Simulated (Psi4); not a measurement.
# B2PLYP/def2-SVPD (density fitting for correlation) run of BH3O3 (boric acid)

Aim: the vertical electron affinity of BH3O3 (boric acid) at B2PLYP/def2-SVPD (density fitting for correlation), from 2 runs. 

The results are computed with Psi4 1.11.

2 further runs of the same task are left out: 1 that didn't finish, 1 set aside as unsound or not needed. Runs told in other sessions of the task aren't counted.

## 1. Starting point

BH3O3: 7 atoms, total charge 0, spin state singlet. As SMILES, `OB(O)O`. The coordinates come from a PBE0-D4/def2-TZVP relaxation.

Bond lengths: O1–B2 1.366 Å, B2–O3 1.366 Å, B2–O4 1.366 Å, O1–H5 0.960 Å, O3–H6 0.960 Å, O4–H7 0.959 Å. Angles: O1–B2–O3 120.0°, O1–B2–O4 120.0°, O3–B2–O4 120.0°, B2–O1–H5 112.2°, B2–O3–H6 112.2°, B2–O4–H7 112.2°.

## 2. A single-point energy at B2PLYP/def2-SVPD (density fitting for correlation)

Contents of job.py:

```python
import psi4

psi4.set_memory(2200000000)
psi4.set_num_threads(1)
psi4.core.set_output_file('bh3o3.out', False)

molecule = psi4.geometry("""
0 1
O     -1.329950    -0.251650     0.184550
B      0.000000     0.000000    -0.000010
O      0.430260     1.279290    -0.210830
O      0.899670    -1.027640     0.026210
H     -1.506600    -1.184610     0.322580
H     -0.292710     1.910130    -0.207270
H      1.799320    -0.725540    -0.115220
symmetry c1
""")

psi4.set_options({
    'basis': 'def2-SVPD',
    'puream': True,
    'e_convergence': 1e-09,
    'd_convergence': 1e-08,
    'scf_type': 'pk',
    'dft_radial_points': 99,
    'dft_spherical_points': 590,
    'num_frozen_docc': 4,
})

e = psi4.energy("b2plyp")
print(f'total energy {e:.8f} hartree = {e * 27.211386:.5f} eV')
```

Run with:

```bash
python job.py
```

bh3o3.out:

```text
[...]
  Running in c1 symmetry.
[...]
  Nuclear repulsion =  116.439590226249052
[...]
  Multiplicity = 1
[...]
  Nalpha       = 16
  Nbeta        = 16
[...]
    Number of basis functions: 113
[...]
   @RKS iter   1:  -251.62023978848001   -5.34812e-01   7.66101e-03 ADIIS/DIIS
[...]
   @RKS iter  10:  -251.90063659067371   -6.22435e-12   4.13386e-09 DIIS
[...]
    Orbital Energies [Eh]
    ---------------------
    Doubly Occupied:
       1A    -19.749119     2A    -19.749118     3A    -19.749061
       4A     -7.183982     5A     -1.192803     6A     -1.143877
       7A     -1.143873     8A     -0.666483     9A     -0.635062
      10A     -0.635055    11A     -0.499552    12A     -0.471156
      13A     -0.471153    14A     -0.457558    15A     -0.409901
      16A     -0.409898
[...]
  @RKS Final Energy:  -251.90063659067371
   => Energetics <=
    Nuclear Repulsion Energy =            116.4395902262490523
    One-Electron Energy =                -576.8554413159520209
    Two-Electron Energy =                 223.3786567777327718
    DFT Exchange-Correlation Energy =     -14.8634422787035021
    Empirical Dispersion Energy =           0.0000000000000000
    VV10 Nonlocal Energy =                  0.0000000000000000
    Total Energy =                       -251.9006365906737130
[...]
 Multipole Moments:
 ------------------------------------------------------------------------------------
     Multipole            Electronic (a.u.)      Nuclear  (a.u.)        Total (a.u.)
 ------------------------------------------------------------------------------------
 L = 1.  Multiply by 2.5417464519 to convert [e a0] to [Debye]
 Dipole X            :          0.0000241            0.0000186            0.0000428
 Dipole Y            :          0.0000043           -0.0000181           -0.0000138
 Dipole Z            :         -0.0000088            0.0001280            0.0001191
 Magnitude           :                                                    0.0001273
[...]
```

On the terminal:

```text
total energy -252.11962632 hartree = -6860.52447 eV
```

Run time: 29 s. Hardware: 1 thread of Intel Xeon Platinum 8259CL at 2.50GHz (Skylake/Cascade Lake), shared host; peak memory 0.83 GiB.

## 3. The doublet anion at the same level

Contents of bh3o3.dat:

```
memory 2200 mb

molecule {
  -1 2
  O
  B 1 1.366074
  O 2 1.366072 1 119.99962
  O 2 1.366066 3 120.00046 1 179.99798
  H 1 0.959516 2 112.19657 4 0.00455
  H 3 0.959509 2 112.19782 4 -179.99761
  H 4 0.959498 2 112.19902 3 0.00501
  units angstrom
  symmetry c1
  no_reorient
  no_com
}

set basis def2-SVPD
set reference uks
set puream true
set e_convergence 1e-09
set d_convergence 1e-08
set scf_type pk
set dft_radial_points 99
set dft_spherical_points 590
set num_frozen_docc 4
set maxiter 100

result, w = energy('b2plyp', return_wfn=True)
print_variables()
```

Run with:

```bash
psi4 -i bh3o3.dat -o bh3o3.out -n 1
```

bh3o3.out:

```text
[...]
  Running in c1 symmetry.
[...]
  Nuclear repulsion =  116.439586838403187
[...]
  Multiplicity = 2
[...]
  Nalpha       = 17
  Nbeta        = 16
[...]
    Number of basis functions: 113
[...]
   @UKS iter   1:  -251.27618492598236   -1.90758e-01   8.91439e-03 ADIIS/DIIS
[...]
   @UKS iter  12:  -251.85896994605366   -2.75691e-11   8.29562e-09 DIIS
[...]
   @S^2 Observed:                7.501582638E-01
[...]
    Orbital Energies [Eh]
    ---------------------
    Alpha Occupied:
       1A    -19.587138     2A    -19.587138     3A    -19.587080
       4A     -7.021805     5A     -1.031599     6A     -0.983123
       7A     -0.983119     8A     -0.505258     9A     -0.473385
      10A     -0.473379    11A     -0.338016    12A     -0.310689
      13A     -0.310686    14A     -0.296449    15A     -0.248154
      16A     -0.248151    17A      0.068213
    Alpha Virtual:
      18A      0.178743    19A      0.178744    20A      0.223004
      21A      0.247343    22A      0.247343    23A      0.251344
      24A      0.284389    25A      0.294773    26A      0.294774
[...]
  @UKS Final Energy:  -251.85896994605366
   => Energetics <=
    Nuclear Repulsion Energy =            116.4395868384031871
    One-Electron Energy =                -581.9883588358072757
    Two-Electron Energy =                 228.6018318872698671
    DFT Exchange-Correlation Energy =     -14.9120298359194585
    Empirical Dispersion Energy =           0.0000000000000000
    VV10 Nonlocal Energy =                  0.0000000000000000
    Total Energy =                       -251.8589699460536622
  UHF NO Occupations:
  HONO-2 :   15  A 1.9999768
  HONO-1 :   16  A 1.9999768
[...]
 Multipole Moments:
 ------------------------------------------------------------------------------------
     Multipole            Electronic (a.u.)      Nuclear  (a.u.)        Total (a.u.)
 ------------------------------------------------------------------------------------
 L = 1.  Multiply by 2.5417464519 to convert [e a0] to [Debye]
 Dipole X            :         -0.0001543            0.0001259           -0.0000283
 Dipole Y            :         -0.0000260            0.0000334            0.0000074
 Dipole Z            :          0.0000072           -0.0000028            0.0000043
 Magnitude           :                                                    0.0000296
[...]
```

Wall time 51 s (1 thread of Intel Xeon Platinum 8259CL at 2.50GHz (Skylake/Cascade Lake), shared host); peak memory 0.83 GiB.

## 4. What came out

At B2PLYP/def2-SVPD (density fitting for correlation), 4 core orbitals frozen:

| quantity | value |
| --- | --- |
| singlet BH3O3: total energy | -252.11963 Eh |
| singlet BH3O3: HOMO energy (SCF part's orbitals) | -11.15 eV |
| singlet BH3O3: LUMO energy (SCF part's orbitals) | 0.45 eV |
| singlet BH3O3: HOMO–LUMO gap (SCF part's orbitals) | 11.60 eV |
| doublet anion: total energy | -252.08359 Eh |
| doublet anion: HOMO energy (SCF part's orbitals) (highest over α and β) | 1.86 eV |
| doublet anion: LUMO energy (SCF part's orbitals) (lowest over α and β) | 3.92 eV |
| doublet anion: ⟨S²⟩ | 0.750 |
| vertical electron affinity (to the doublet anion) | -0.980 eV |

What this shows: The anion lies 0.98 eV (94.6 kJ/mol) above the neutral: the electron isn't bound at this level, and such a value depends on the basis. The HOMO (doublet anion) lies at positive energy, 1.86 eV, from the functional's self-interaction, a short basis or an electron that isn't bound; only total energies against the neutral tell.
